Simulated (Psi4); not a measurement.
**F2OSe (SeOF2): a chain of runs**

Aim: a geometry optimisation (B97-3c/def2-mTZVP), then the harmonic vibrations of F2OSe (SeOF2). 

Program for the calculation: Psi4 1.11.

## Step 1: The system as given

F2OSe: 4 atoms, total charge 0, spin state singlet. As SMILES, `O=[Se](F)F`. The shape comes from GFN2-xTB, which is rough for such elements, and wasn't checked as a minimum. The run starts from this shape.

Bond lengths: Se1–O2 1.523 Å, Se1–F3 1.825 Å, Se1–F4 1.825 Å. Angles: O2–Se1–F3 102.8°, O2–Se1–F4 102.8°, F3–Se1–F4 90.5°.

## Step 2: A geometry optimisation at B97-3c/def2-mTZVP (density fitting) (run 1)

Contents of f2ose.dat:

```
memory 1600 MB

molecule molecule1 {
  Se     0.23271977     0.00495108     1.17794188
  O      2.78541851    -0.05822246    -0.14874034
  F     -1.45941659     2.47510659    -0.53392322
  F     -1.55870280    -2.42183521    -0.49527832
  units au
}

set {
  geom_maxiter 60
}

energy_value, wavefunction = opt('b97-3c', return_wfn=True)
```

The run is started by

```sh
psi4 -n 1 f2ose.dat f2ose.out
```

f2ose.out:

```text
Psi4 1.11 release

gradient() will perform analytic gradient computation.

   => Loading Basis Set <=

    Name: DEF2-MTZVP
    Role: ORBITAL
    Keyword: BASIS

   => B973C: Empirical Dispersion <=

        s6 =       1.000000
        s8 =       1.500000
        a1 =       0.370000
        a2 =       4.100000
        s9 =       1.000000

         ---------------------------------------------------------
                                   SCF
                              RKS Reference
                        1 Threads,   1525 MiB Core
         ---------------------------------------------------------

  ==> Geometry <==

    Molecular point group: c1
    Full point group: C1

    Geometry (in Bohr), charge = 0, multiplicity = 1:

       Center              X                  Y                   Z               Mass
    ------------   -----------------  -----------------  -----------------  -----------------
         SE           0.189322614335     0.001392815321     0.638731286084    79.916521800000
         O            2.742021354335    -0.061780724679    -0.687950933916    15.994914619570
         F           -1.502813745665     2.471548325321    -1.073133813916    18.998403162730
         F           -1.602099955665    -2.425393474679    -1.034488913916    18.998403162730

  Running in c1 symmetry.

  Rotational constants: A =      0.20259  B =      0.20183  C =      0.13240 [cm^-1]
  Rotational constants: A =   6073.43069  B =   6050.84049  C =   3969.17401 [MHz]
  Nuclear repulsion =  317.539422049378231

  Charge       = 0
  Multiplicity = 1
  Electrons    = 60
  Nalpha       = 30
  Nbeta        = 30

  ==> Algorithm <==

  SCF Algorithm Type is DF.
  DIIS enabled.
  MOM disabled.
  Fractional occupation disabled.
  Guess Type is SAD.
  Energy threshold   = 1.00e-08
  Density threshold  = 1.00e-08
  Integral threshold = 1.00e-12

  ==> Primary Basis <==

[... 44 lines left out ...]
    Weights Tolerance      =       1.00E-15
[... 64 lines left out ...]
   @DF-RKS iter   8: -2677.20184031293093   -4.37148e-05   2.86688e-05 DIIS
[... 42 lines left out ...]
    Nuclear Repulsion Energy =            317.5394220493782313
[... 95 lines left out ...]
    Weights Tolerance      =       1.00E-15
[... 194 lines left out ...]
   @DF-RKS iter   3: -2677.20787650626426   -2.24896e-02   3.85505e-04 ADIIS/DIIS
[... 15 lines left out ...]
    Final Occupation by Irrep:
[... 31 lines left out ...]
 Dipole Y            :          0.0450007           -0.0336566            0.0113440
[... 187 lines left out ...]
   @DF-RKS iter   1: -2677.20863004488137    6.99088e-03   1.98877e-04 ADIIS/DIIS
[... 15 lines left out ...]
    Final Occupation by Irrep:
[... 31 lines left out ...]
 Dipole Y            :          0.0454127           -0.0336368            0.0117759
[... 187 lines left out ...]
   @DF-RKS iter   1: -2677.20883106095016   -1.99953e-05   1.65325e-05 DIIS
[... 20 lines left out ...]
  @DF-RKS Final Energy: -2677.20883223217197
[... 26 lines left out ...]
 Dipole Z            :          3.5952990           -2.5777553            1.0175436
[... 187 lines left out ...]
   @DF-RKS iter   2: -2677.20881163565400    2.17846e-05   7.73019e-05 DIIS
[... 42 lines left out ...]
    Nuclear Repulsion Energy =            318.6647675984186776
[... 64 lines left out ...]
    Weights Tolerance      =       1.00E-15
[... 34 lines left out ...]
	        --- Internal Coordinate Step in ANG or DEG, aJ/ANG or AJ/DEG ---
	-------------------------------------------------------------------------------
	           Coordinate      Previous         Force          Change          New
	           ----------      --------        ------          ------        ------
	               R(1,2)       1.58547        0.00013        0.00001       1.58548
	               R(1,3)       1.77273       -0.00001       -0.00000       1.77272
	               R(1,4)       1.77273       -0.00001       -0.00000       1.77272
[... 5 lines of this table left out ...]
	           O(4,1,2,3)     -73.12373        0.00000        0.00794     -73.11578
	-------------------------------------------------------------------------------

	                                 ==> Convergence Check <==

	Measures of convergence in internal coordinates in au.

	Criteria marked as inactive (o), active & met (*), and active & unmet ( ).

	----------------------------------------------------------------------------------------------
	   Step    Total Energy     Delta E     Max Force     RMS Force      Max Disp      RMS Disp
	----------------------------------------------------------------------------------------------
	  Convergence Criteria     1.00e-06 *    3.00e-04 *             o    1.20e-03 *             o
	----------------------------------------------------------------------------------------------
	     5   -2677.20883490   -2.67e-06      1.72e-05 *    1.13e-05 o    1.47e-04 *    9.63e-05 o  ~
	----------------------------------------------------------------------------------------------

Next Geometry in Ang
	Fragment 1 (Ang)

	   Se   0.0788635760   0.0008936480   0.3152063109
	    O   1.5221486415  -0.0336749598  -0.3401442024
	    F  -0.7804132906   1.3007524420  -0.5301123679
	    F  -0.8328670076  -1.2761575821  -0.5096817600

    Final optimized geometry and variables:
    Molecular point group: c1
    Full point group: C1

    Geometry (in Bohr), charge = 0, multiplicity = 1:

    SE           0.149044446260     0.001687338539     0.595800032534
    O            2.876342365877    -0.063632237708    -0.642837935985
    F           -1.474723919122     2.457965885381    -1.001810910342
    F           -1.573846205507    -2.411491138295    -0.963203099961

    Psi4 run time: 0:00:20.06

[set-up sections that repeat, and orbital energies of the middle runs, are left out above]
```

Standard output:

```text
Optimizer: Optimization complete!
```

Wall time 21 s (1 thread of Intel Xeon Platinum 8488C (Sapphire Rapids), shared host); peak memory 0.53 GiB.

Step by step:

```tsv
step	energy from the first frame kept (eV)	largest force (eV/Å)
0	0.0000	4.3737
1	-0.1798	0.7543
2	-0.1899	0.0857
3	-0.1902	0.0324
4	-0.1902	0.0141
```

After the run. Bond lengths: Se1–O2 1.585 Å, Se1–F3 1.773 Å, Se1–F4 1.773 Å. Angles: O2–Se1–F3 105.1°, O2–Se1–F4 105.1°, F3–Se1–F4 93.3°.

## Step 3: The harmonic vibrations at B97-3c/def2-mTZVP (density fitting) (run 2)

Contents of job.in:

```
memory 1.6 GB

molecule {
  Se
  O 1 r2
  F 1 r3 2 a3
  F 1 r4 2 a4 3 d4

  r2 = 1.585471
  r3 = 1.772727
  a3 = 105.07303
  r4 = 1.772726
  a4 = 105.07353
  d4 = 97.67886
  units angstrom
}

set t 298.15
set rotational_symmetry_number 1

e_tot, wfn = freq("b97-3c", return_wfn=True)
print_variables()
```

The run is started by

```sh
psi4 -i job.in -o job.out -n 1
```

job.out:

```text
Psi4 1.11 release

         ----------------------------------------------------------
                                   FINDIF
         ----------------------------------------------------------

  Using finite-differences of gradients to determine vibrational frequencies and
  normal modes. Resulting frequencies are only valid at stationary points.
    Generating geometries for use with 3-point formula.
    Displacement size will be 5.00e-03.
    Number of atoms is 4.
    Number of irreps is 1.
    Number of SALCs is 9.
    Translations projected? 1. Rotations projected? 0.
    Index of SALCs per irrep:
      1 :  0  1  2  3  4  5  6  7  8
    Number of SALCs per irrep:
      Irrep 1: 9
    Number of geometries (including reference) is 19.
    Number of displacements per irrep:
      Irrep 1: 18
 19 displacements needed ...

  //>>>>>>>>>>>>>>>>>>>>>>>>>>>>>>>>>>>//
  //    FiniteDifference Computations  //
  //<<<<<<<<<<<<<<<<<<<<<<<<<<<<<<<<<<<//

    -----------------------------------------------------------------------
                               Psi4 1.11 release

    h
    h
    h

    -----------------------------------------------------------------------

    Memory:     1.5 GiB
    Threads:    1
                ecpint, einsums, f̶o̶r̶t̶e̶, gauxc, gcp, g̶d̶m̶a̶, geometric, g̶p̶u̶_̶d̶f̶c̶c̶,
                i̶n̶t̶e̶g̶r̶a̶t̶o̶r̶x̶x̶, i̶p̶i̶, libefp, m̶d̶i̶, m̶p̶2̶d̶, m̶r̶c̶c̶, ooo,
                o̶p̶e̶n̶f̶e̶r̶m̶i̶o̶n̶p̶s̶i̶4̶, pcmsolver, p̶s̶i̶4̶f̶o̶c̶k̶c̶i̶, p̶s̶i̶x̶a̶s̶,
                p̶y̶e̶i̶n̶s̶u̶m̶s̶, r̶e̶s̶p̶, s̶i̶m̶i̶n̶t̶, s̶n̶s̶m̶p̶2̶,
                v̶2̶r̶d̶m̶_̶c̶a̶s̶s̶c̶f̶

gradient() will perform analytic gradient computation.

   => Loading Basis Set <=

    Name: DEF2-MTZVP
    Role: ORBITAL
    Keyword: BASIS

   => B973C: Empirical Dispersion <=

[... 398 lines left out ...]
   @DF-RKS iter   3: -2676.33601507043340   -1.56294e+00   1.57107e-02 DIIS/ADIIS
[... 198 lines left out ...]
   @DF-RKS iter   9: -2677.20883237440694   -1.55116e-05   2.52756e-05 DIIS
[... 198 lines left out ...]
  Energy and wave function converged.
[... 212 lines left out ...]
    DFT Exchange-Correlation Energy =    -117.4185025085149761
[... 212 lines left out ...]
 Dipole Z            :         -2.2274736            1.6486591           -0.5788145
[... 332 lines left out ...]
   @DF-RKS iter   2: -2674.77401125612550    1.73597e+00   2.73367e-02 DIIS/ADIIS
[... 182 lines left out ...]
   @DF-RKS iter   9: -2677.20883292510098   -1.59958e-05   2.17029e-05 DIIS
[... 198 lines left out ...]
  Energy and wave function converged.
[... 212 lines left out ...]
    DFT Exchange-Correlation Energy =    -117.4184304642230359
[... 212 lines left out ...]
 Dipole Z            :         -2.2235300            1.6466231           -0.5769069
[... 300 lines left out ...]
   @DF-RKS iter   4: -2677.17966490113122   -8.43642e-01   2.68786e-03 DIIS/ADIIS
[... 198 lines left out ...]
   @DF-RKS iter  10: -2677.20883428006618   -1.91236e-06   1.23546e-05 DIIS
[... 204 lines left out ...]
    Final Occupation by Irrep:
[... 190 lines left out ...]
    VV10 Nonlocal Energy =                  0.0000000000000000
[... 326 lines left out ...]
    Weights Tolerance      =       1.00E-15
[... 305 lines left out ...]
  "SCF TOTAL ENERGY"                   =>   -2677.208834906262
[... 6 lines left out ...]
  Array Variable Map:
  ----------------------------------------------------------------------------
  "-D GRADIENT"                        =>      -0.004796148411 ... -0.001429601679 4 by 3
  "B97-3C DIPOLE GRADIENT"             =>       1.695500014777 ... -0.397655552823 12 by 3
  "B97-3C TOTAL GRADIENT"              =>      -0.000084738055 ... 0.000110972980 4 by 3
  "B97-3C TOTAL HESSIAN"               =>       0.272789624641 ... 0.030147770485 12 by 12
  "B973C DISPERSION CORRECTION GRADIENT" =>      -0.000029580284 ... -0.000120404918 4 by 3
  "CURRENT DIPOLE"                     =>      -0.640990765690 ... -0.577402944344 1 by 3
  "CURRENT DIPOLE GRADIENT"            =>       1.695500014777 ... -0.397655552823 12 by 3
  "CURRENT GRADIENT"                   =>      -0.000084738055 ... 0.000110972980 4 by 3
  "CURRENT HESSIAN"                    =>       0.272789624641 ... 0.030147770485 12 by 12
  "DFT TOTAL GRADIENT"                 =>      -0.000084738055 ... 0.000110972980 4 by 3
  "DISPERSION CORRECTION GRADIENT"     =>      -0.000029580284 ... -0.000120404918 4 by 3
  "SCF DIPOLE"                         =>      -0.640990765690 ... -0.577402944344 1 by 3
  "SCF TOTAL ENERGIES"                 =>   -2674.615578656104 ... -2677.208834906262 1 by 15
  "SCF TOTAL GRADIENT"                 =>      -0.000084738055 ... 0.000110972980 4 by 3

    Psi4 run time: 0:01:24.98

[set-up sections that repeat, and orbital energies of the middle runs, are left out above]
```

The script printed:

```text
Warning: used thermodynamics relations inappropriate for low-frequency modes: ['148.9602' '238.8514' '340.6692' '588.7756' '606.3157']
```

Run time: 86 s. Hardware: 1 thread of Intel Xeon Platinum 8488C (Sapphire Rapids), shared host; peak memory 0.53 GiB.

## Step 4: Summary of results

```
                                                                           quantity             value
                                  run 1, B97-3c/def2-mTZVP: total energy at the end    -2677.20883 Eh
                                            run 1, B97-3c/def2-mTZVP: dipole moment            2.61 D
                                              run 1, B97-3c/def2-mTZVP: HOMO energy          -8.31 eV
                                              run 1, B97-3c/def2-mTZVP: LUMO energy          -3.30 eV
                                            run 1, B97-3c/def2-mTZVP: HOMO–LUMO gap           5.01 eV
                               run 2, B97-3c/def2-mTZVP: lowest harmonic wavenumber          149 cm⁻¹
                              run 2, B97-3c/def2-mTZVP: highest harmonic wavenumber         1029 cm⁻¹
                                        run 2, B97-3c/def2-mTZVP: zero-point energy       17.7 kJ/mol
run 2, B97-3c/def2-mTZVP: ideal-gas entropy at 298.15 K (symmetry number 1 as used)  72.5 cal/(mol K)
```

**Reading.** The optimisation (run 1, B97-3c/def2-mTZVP) took 5 steps and changed the energy by -0.190 eV. All 6 modes are real, so the shape is a minimum at this level.
